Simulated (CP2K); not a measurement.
# GaNH2F (SMILES [NH2][Ga][F]) at GFN2-xTB

Aim: the vertical ionisation energy of GaNH2F at GFN2-xTB, from 2 runs. 

The results are computed with CP2K 2026.2.

2 further runs of the same task are left out: 2 set aside as unsound or not needed.

**1. Starting point**

GaNH2F: 5 atoms, total charge 0, spin state doublet. As SMILES, `[NH2][Ga][F]`. Geometry: a GFN2-xTB relaxation, a rough one for these elements and not checked as a minimum. This is one conformer, not always the lowest.

Bond lengths: N1–Ga2 1.969 Å, Ga2–F3 1.811 Å, N1–H4 1.018 Å, N1–H5 1.017 Å. Angles: N1–Ga2–F3 111.9°, Ga2–N1–H4 108.7°, Ga2–N1–H5 114.5°, H4–N1–H5 107.0°.

**2. Energy and gradient at GFN2-xTB**

The input, calc.inp:

```
&GLOBAL
  PROJECT_NAME calc
  RUN_TYPE ENERGY_FORCE
  PRINT_LEVEL MEDIUM
&END GLOBAL

&FORCE_EVAL
  METHOD Quickstep
  &DFT
    MULTIPLICITY 2
    SPIN_POLARIZED T
    &QS
      METHOD XTB
      EPS_DEFAULT 1.0E-10
      &XTB
        GFN_TYPE TBLITE
        &TBLITE
          METHOD GFN2
        &END TBLITE
        CHECK_ATOMIC_CHARGES F
      &END XTB
    &END QS
    &POISSON
      PERIODIC NONE
      POISSON_SOLVER ANALYTIC
    &END POISSON
    &SCF
      SCF_GUESS ATOMIC
      EPS_SCF 1.0E-06
      MAX_SCF 150
      ADDED_MOS 4
      &DIAGONALIZATION
        ALGORITHM STANDARD
      &END DIAGONALIZATION
      &MIXING
        METHOD DIRECT_P_MIXING
        ALPHA 0.4
      &END MIXING
    &END SCF
    &PRINT
      &MOMENTS
        PERIODIC F
        REFERENCE COM
        MAX_MOMENT 1
      &END MOMENTS
      &MO ON
        ENERGIES T
        OCCUPATION_NUMBERS T
        NDIGITS 6
        &EACH
          QS_SCF 0
        &END EACH
        ADD_LAST NUMERIC
      &END MO
      &HIRSHFELD OFF
      &END HIRSHFELD
    &END PRINT
  &END DFT
  &SUBSYS
    &CELL
      ABC 13.9 15.3 14
      PERIODIC NONE
    &END CELL
    &COORD
      N     -0.205600     0.658170    -0.520910
      Ga     0.699800    -0.138390     1.035450
      F      1.104670    -1.881860     0.760290
      H     -0.762130    -0.061460    -0.978680
      H     -0.836740     1.423550    -0.296150
    &END COORD
    &TOPOLOGY
      &CENTER_COORDINATES
      &END CENTER_COORDINATES
    &END TOPOLOGY
  &END SUBSYS
  &PRINT
    &FORCES ON
    &END FORCES
  &END PRINT
&END FORCE_EVAL
```

Started as:

```
$ OMP_NUM_THREADS=1 cp2k.psmp -i calc.inp > calc.out 2>&1
```

Log, shortened:

```text
CP2K| version string:                                       CP2K version 2026.2
[...]
 GLOBAL| Method name                                                        CP2K
[...]
 GLOBAL| Run type                                                   ENERGY_FORCE
[...]
                             - Atoms:                                          5
[...]
                             - Spherical basis functions:                     19
[...]
 Number of electrons:                                                          9
[...]
  *** SCF run converged in    16 steps ***
[...]
  Fermi energy:                                                -0.37629389416569
[...]
 TB_DIPOLE| Moment [Debye]         -1.70652411       2.64312474       0.14279646
 TB_DIPOLE| Derivative [a.u.]       0.00000000       0.00000000       0.00000000
[...]
 ENERGY| Total FORCE_EVAL ( QS ) energy [hartree]             -9.917970113698985
 FORCES| Atomic forces [hartree/bohr]
 FORCES|   Atom     x               y               z               |f|
 FORCES|      1  2.71823294E-05  9.06344687E-04 -1.59469503E-03   1.83446226E-03
 FORCES|      2  5.37610196E-04 -7.87500310E-04  1.19865241E-03   1.53164913E-03
 FORCES|      3 -1.05187018E-04  3.11192532E-04 -1.69879009E-05   3.28928092E-04
 FORCES|      4 -3.08309763E-04 -2.83466477E-04  9.06321298E-05   4.28511769E-04
 FORCES|      5 -1.51295745E-04 -1.46570432E-04  3.22398387E-04   3.85115586E-04
 FORCES| Sum    -9.84184522E-17 -5.58364119E-18  3.14418630E-17
 FORCES| Total atomic force                                       1.03469607E-16
[...]
```

Run time: 0.51 s. Hardware: 1 thread of Arm Neoverse N1, shared host; peak memory 0.14 GiB.

**3. The singlet cation at the same level**

The input, molecule.inp:

```
&GLOBAL
   PROJECT_NAME molecule
   RUN_TYPE ENERGY_FORCE
   PRINT_LEVEL MEDIUM
&END GLOBAL

&FORCE_EVAL
   METHOD QS
   &DFT
      CHARGE 1
      MULTIPLICITY 1
      &QS
         METHOD XTB
         EPS_DEFAULT 1.0E-10
         &XTB
            GFN_TYPE TBLITE
            &TBLITE
               METHOD GFN2
            &END TBLITE
            CHECK_ATOMIC_CHARGES F
         &END XTB
      &END QS
      &POISSON
         PERIODIC NONE
         POISSON_SOLVER ANALYTIC
      &END POISSON
      &SCF
         SCF_GUESS ATOMIC
         EPS_SCF 1.0E-06
         MAX_SCF 150
         ADDED_MOS 4
         &DIAGONALIZATION
            ALGORITHM STANDARD
         &END DIAGONALIZATION
         &MIXING
            METHOD DIRECT_P_MIXING
            ALPHA 0.4
         &END MIXING
      &END SCF
      &PRINT
         &MOMENTS
            PERIODIC F
            REFERENCE COM
            MAX_MOMENT 1
         &END MOMENTS
         &MO ON
            ENERGIES T
            OCCUPATION_NUMBERS T
            NDIGITS 6
            &EACH
               QS_SCF 0
            &END EACH
            ADD_LAST NUMERIC
         &END MO
         &HIRSHFELD OFF
         &END HIRSHFELD
      &END PRINT
   &END DFT
   &SUBSYS
      &CELL
         ABC [angstrom] 13.9 15.3 14
         PERIODIC NONE
      &END CELL
      &COORD
         N     -0.205600     0.658170    -0.520910
         Ga     0.699800    -0.138390     1.035450
         F      1.104670    -1.881860     0.760290
         H     -0.762130    -0.061460    -0.978680
         H     -0.836740     1.423550    -0.296150
      &END COORD
      &TOPOLOGY
         &CENTER_COORDINATES
         &END CENTER_COORDINATES
      &END TOPOLOGY
   &END SUBSYS
   &PRINT
      &FORCES ON
      &END FORCES
   &END PRINT
&END FORCE_EVAL
```

Started as:

```
$ OMP_NUM_THREADS=1 cp2k.psmp -i molecule.inp > molecule.out 2>&1
```

Log, shortened:

```text
CP2K| version string:                                       CP2K version 2026.2
[...]
 GLOBAL| Method name                                                        CP2K
[...]
 GLOBAL| Run type                                                   ENERGY_FORCE
[...]
                             - Atoms:                                          5
[...]
                             - Spherical basis functions:                     19
[...]
 Number of electrons:                                                         16
[...]
  *** SCF run converged in    19 steps ***
[...]
  Fermi energy:                                                -0.68019699345889
[...]
 TB_DIPOLE| Moment [Debye]         -3.35297608       3.43780652      -1.85318452
 TB_DIPOLE| Derivative [a.u.]       0.00000000       0.00000000       0.00000000
[...]
 ENERGY| Total FORCE_EVAL ( QS ) energy [hartree]             -9.395508427485936
 FORCES| Atomic forces [hartree/bohr]
 FORCES|   Atom     x               y               z               |f|
 FORCES|      1  1.21160368E-02  1.09074016E-03  1.33550592E-02   1.80650399E-02
 FORCES|      2 -6.76843607E-03 -1.43293472E-02 -2.23704373E-02   2.74149299E-02
 FORCES|      3  8.05232575E-04  1.25281375E-02  8.73801284E-03   1.52956039E-02
 FORCES|      4 -2.50325984E-03 -8.56151458E-03 -2.63683319E-03   9.30154455E-03
 FORCES|      5 -3.64957350E-03  9.27198414E-03  2.91419847E-03   1.03817932E-02
 FORCES| Sum     2.55871713E-17 -2.60208521E-17  4.90059382E-17
 FORCES| Total atomic force                                       6.11013098E-17
[...]
```

Wall time 0.49 s (1 thread of Arm Neoverse N1, shared host); peak memory 0.14 GiB.

**4. Summary of results**

At GFN2-xTB:

| quantity | value |
| --- | --- |
| doublet GaNH2F: total energy | -9.91797 Eh |
| doublet GaNH2F: dipole moment (from atomic charges alone) | 3.15 D |
| doublet GaNH2F: HOMO energy (highest over α and β) | -10.47 eV |
| doublet GaNH2F: LUMO energy (lowest over α and β) | -10.01 eV |
| doublet GaNH2F: largest force on an atom | 0.094 eV/Å |
| singlet cation: total energy | -9.39551 Eh |
| singlet cation: HOMO energy | -19.05 eV |
| singlet cation: LUMO energy | -17.97 eV |
| singlet cation: HOMO–LUMO gap | 1.08 eV |
| singlet cation: largest force on an atom | 1.410 eV/Å |
| vertical ionisation energy (to the singlet cation) | 14.217 eV |

**Reading.** The vertical ionisation energy comes to 14.22 eV (328 kcal/mol). Only the singlet of the ionised species was computed; a triplet could lie lower. xTB total energies overstate such differences by several eV unless an empirical shift is taken off; none is applied here. The dipole (doublet GaNH2F) comes from point charges on the atoms alone, without atomic dipoles, so it is partial.
